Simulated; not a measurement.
This script for energies of removing a hydrogen of CH₅NSiTe, SMILES N=C([SiH3])[TeH] with the DFT code, driven from Python holds a mistake.

`bde_ch5nsite.py`
```python
"""Cost of removing each kind of hydrogen from CH5NSiTe, fragments frozen."""

import dft as az
from ase import Atoms


def energy_of(molecule, charge=0, unpaired=0):
    calc = (
        molecule.calculation()
        .basis(gaussian="def2-TZVP")
        .functional("PBE0", dispersion="d4")
        .stress()
    )
    if charge:
        calc = calc.charge(charge)
    if unpaired:
        calc = calc.spin("collinear", total=unpaired)
    report = calc.run(threads=1, pin="off").report
    if report["published_state_doubts"]:
        print("  doubts:", report["published_state_doubts"])
    return report["free_energy_ev"]

def without(molecule, index):
    rest = az.Crystal.molecule()
    for i, site in enumerate(molecule.cartesian_sites):
        if i != index:
            rest = rest.atom(site.symbol, site.position_ang)
    return rest


def main() -> None:
    atoms = Atoms(["N", "C", "Si", "Te", "H", "H", "H", "H", "H"], positions=[
        (-0.1866, 1.4473, -0.9126),
        (-0.2397, 0.6438, 0.0399),
        (0.824, -0.8428, -0.0101),
        (-1.4368, 0.9696, 1.6976),
        (0.3746, 1.3624, -1.7655),
        (0.5255, -1.6462, -1.1737),
        (0.6807, -1.6362, 1.2287),
        (2.3001, -0.4004, -0.0819),
        (-2.7533, 0.0561, 0.9605),
    ])
    system = az.Crystal.molecule_from_ase(atoms)

    whole = energy_of(system, 0)
    hydrogen = energy_of(az.Crystal.molecule().atom("H", (0, 0, 0)), 0, 1)
    print(f"E(molecule) = {whole:.5f} eV, E(H) = {hydrogen:.5f} eV")
    for index in [4, 7, 8]:
        radical = energy_of(without(system, index), 0, 1)
        print(f"H{index}: homolysis {96.485332 * (radical + hydrogen - whole):.1f} kJ/mol")


if __name__ == "__main__":
    main()
```

```console
$ python bde_ch5nsite.py
Traceback (most recent call last):
  File "bde_ch5nsite.py", line 54, in <module>
    main()
    ~~~~^^
  File "bde_ch5nsite.py", line 45, in main
    whole = energy_of(system, 0)
  File "bde_ch5nsite.py", line 18, in energy_of
    report = calc.run(threads=1, pin="off").report
             ~~~~~~~~^^^^^^^^^^^^^^^^^^^^^^
  ...
dft.RefusalError: invalid value for `basis.gaussian`: such a run doesn't read output.stress; remove what it names
```
(Library frames cut from the traceback.)

Find the fault and give the corrected script.

The fault: a molecule has no stress. Mended:

```diff
--- before
+++ after
@@ -11,3 +11,2 @@
         .functional("PBE0", dispersion="d4")
-        .stress()
     )
```

After the fix:

Running `python bde_ch5nsite.py` prints:
```text
E(molecule) = -17772.82817 eV, E(H) = -13.63389 eV
H4: homolysis 323.6 kJ/mol
H7: homolysis 368.5 kJ/mol
H8: homolysis 258.8 kJ/mol
```

Notes:
- Total energies depend on the basis set; only differences at equal settings carry meaning.
- The geometry is a force-field or estimated start, not a minimum of this method, and the basis set is short of its limit. All parts are taken at fixed geometry, without zero-point energy.
- def2 sets replace the cores of elements past krypton by effective core potentials.
- The spin-orbit lowering of heavy atoms is left out.
- Hardware and time: 77 s on 1 thread of Arm Neoverse V2, on a shared host, peak memory 0.79 GiB.

(Lines on the test bed's own set-up are left out of the output.)
